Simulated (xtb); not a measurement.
# CH6F2Si2 (SMILES FC[SiH2][SiH2]F), run twice

Wanted: the energy of CH6F2Si2, GFN1-xTB.

The results are computed with xtb 6.7.1.

## Step 1: Starting point

CH6F2Si2 has 11 atoms, charge 0, and is taken as a singlet. SMILES: `FC[SiH2][SiH2]F`. The coordinates come from a GFN2-xTB relaxation. This is one conformer, not always the lowest.

Bond lengths: F1–C2 1.384 Å, C2–Si3 1.924 Å, Si3–Si4 2.311 Å, Si4–F5 1.617 Å, C2–H6 1.093 Å, C2–H7 1.092 Å, Si3–H8 1.468 Å, Si3–H9 1.470 Å, Si4–H10 1.461 Å, Si4–H11 1.458 Å. Some angles: F1–C2–Si3 109.2°, C2–Si3–Si4 109.5°, Si3–Si4–F5 107.7°, F1–C2–H6 106.2°, F1–C2–H7 106.3°, Si3–C2–H6 113.0°, Si3–C2–H7 113.3°, C2–Si3–H8 106.3°, C2–Si3–H9 104.1°, Si4–Si3–H8 112.0°.

## Step 2: The input as first written

input.xyz

```xyz
11

F     -1.93917000     1.06338000    -0.19848000
C     -0.75150000     1.26414000    -0.88032000
Si     0.30255000    -0.34347000    -0.80416000
Si     0.50831000    -1.02610000     1.39429000
F      1.58355000    -0.05484000     2.11109000
H     -0.26445000     2.11689000    -0.39994000
H     -1.02684000     1.55345000    -1.89712000
H     -0.40253000    -1.33716000    -1.62377000
H      1.54320000     0.00799000    -1.51064000
H      1.11404000    -2.34471000     1.56170000
H     -0.66717000    -0.89958000     2.24737000
```

On the command line:

```bash
$ xtb --gfn1 --iterations 5 -- input.xyz > xtb.out
```

The log of the run:

```text
* xtb version 6.7.1
   ID    Z sym.   atoms
    1    9 F      1, 5
    2    6 C      2
    3   14 Si     3, 4
    4    1 H      6-11

           -------------------------------------------------
          |                Calculation Setup                |
           -------------------------------------------------

          program call               : xtb --gfn1 --iterations 5 -- input.xyz
          coordinate file            : input.xyz
          omp threads                :                     1

########################################################################
[WARNING] Please study the warnings concerning your input carefully
-1- prog_main_parseArguments: The use of '--gfn1' is discouraged, please use '--gfn 1' next time
########################################################################

[... 6 lines left out ...]
        zeta-weighting                 0.000000
[... 33 lines left out ...]
          :  -> SCF convergence          0.1000000E-05 Eh   :
          :  -> wf. convergence          0.2000000E-04 e    :
[... 12 lines left out ...]
   *** convergence criteria cannot be satisfied within 5 iterations ***
[... 16 lines left out ...]
 SCC (total)                   0 d,  0 h,  0 min,  0.011 sec
 SCC setup                      ...        0 min,  0.000 sec (  0.915%)
 Dispersion                     ...        0 min,  0.000 sec (  0.341%)
 classical contributions        ...        0 min,  0.000 sec (  0.153%)
 integral evaluation            ...        0 min,  0.003 sec ( 29.959%)
 iterations                     ...        0 min,  0.002 sec ( 17.088%)
 molecular gradient             ...        0 min,  0.005 sec ( 49.987%)
 printout                       ...        0 min,  0.000 sec (  1.489%)

########################################################################
[ERROR] Program stopped due to fatal error
-3- Single point calculation terminated
-2- xtb_calculator_singlepoint: Electronic structure method terminated
-1- scf: Self consistent charge iterator did not converge
########################################################################
```

Standard error:

```text
ERROR STOP
Error termination. Backtrace:
abnormal termination of xtb
```

Run time: 0.076 s. Hardware: 1 thread of Intel Xeon at 2.70GHz, shared host.

## Step 3: Diagnosis

No converged result was reached.

The log says `1- scf: Self consistent charge iterator did not converge`. 

## Step 4: Try two

geom.xyz

```xyz
11

F     -1.93917000     1.06338000    -0.19848000
C     -0.75150000     1.26414000    -0.88032000
Si     0.30255000    -0.34347000    -0.80416000
Si     0.50831000    -1.02610000     1.39429000
F      1.58355000    -0.05484000     2.11109000
H     -0.26445000     2.11689000    -0.39994000
H     -1.02684000     1.55345000    -1.89712000
H     -0.40253000    -1.33716000    -1.62377000
H      1.54320000     0.00799000    -1.51064000
H      1.11404000    -2.34471000     1.56170000
H     -0.66717000    -0.89958000     2.24737000
```

On the command line:

```bash
$ xtb --gfn 1 --iterations 20 --uhf 0 --scc -- geom.xyz > out.txt
```

The log of the run:

```text
* xtb version 6.7.1
[...]
          :  # basis functions                  44          :
[...]
          :  # electrons                        32          :
[...]
          :  Hamiltonian                  GFN1-xTB          :
[...]
          :  net charge                          0          :
          :  unpaired electrons                  0          :
[...]
   *** convergence criteria satisfied after 10 iterations ***
[...]
         ::                     SUMMARY                     ::
         :::::::::::::::::::::::::::::::::::::::::::::::::::::
         :: total energy             -19.408798560642 Eh    ::
         :: gradient norm              0.025748651792 Eh/a0 ::
         :: HOMO-LUMO gap              4.190430971640 eV    ::
         ::.................................................::
         :: SCC energy               -19.509966732912 Eh    ::
         :: -> electrostatic           0.034453846221 Eh    ::
         :: repulsion energy           0.104719408587 Eh    ::
         :: dispersion energy         -0.003551236317 Eh    ::
         :: halogen bond corr.         0.000000000000 Eh    ::
         :: add. restraining           0.000000000000 Eh    ::
         :: total charge               0.000000000000 e     ::
         :::::::::::::::::::::::::::::::::::::::::::::::::::::
[...]
        16        2.0000           -0.4218733             -11.4798 (HOMO)
        17                         -0.2678778              -7.2893 (LUMO)
[...]
     #   Z sym  total        # sym  WBO       # sym  WBO       # sym  WBO
 ---------------------------------------------------------------------------
     1   9 F    1.019 --     2 C    0.875
     2   6 C    3.804 --     3 Si   0.976     7 H    0.937     6 H    0.937
                             1 F    0.875
     3  14 Si   4.072 --     2 C    0.976     4 Si   0.974     8 H    0.914
                             9 H    0.907
     4  14 Si   4.222 --     5 F    1.281     3 Si   0.974    10 H    0.913
                            11 H    0.909
     5   9 F    1.326 --     4 Si   1.281
     6   1 H    1.011 --     2 C    0.937
     7   1 H    1.012 --     2 C    0.937
     8   1 H    0.988 --     3 Si   0.914
     9   1 H    0.989 --     3 Si   0.907
    10   1 H    0.991 --     4 Si   0.913
[...]
          | TOTAL ENERGY              -19.408798560642 Eh   |
          | GRADIENT NORM               0.025748651792 Eh/α |
          | HOMO-LUMO GAP               4.190430971640 eV   |
           -------------------------------------------------
[...]
```

Standard error:

```text
normal termination of xtb
```

It took 0.055 s on 1 thread of Intel Xeon at 2.70GHz, shared host.

## Step 5: Summary of results

At GFN1-xTB:

```
         quantity         value
     total energy  -19.40880 Eh
    dipole moment        1.59 D
      HOMO energy     -11.48 eV
      LUMO energy      -7.29 eV
    HOMO–LUMO gap       4.19 eV
dispersion energy  -9.32 kJ/mol
```
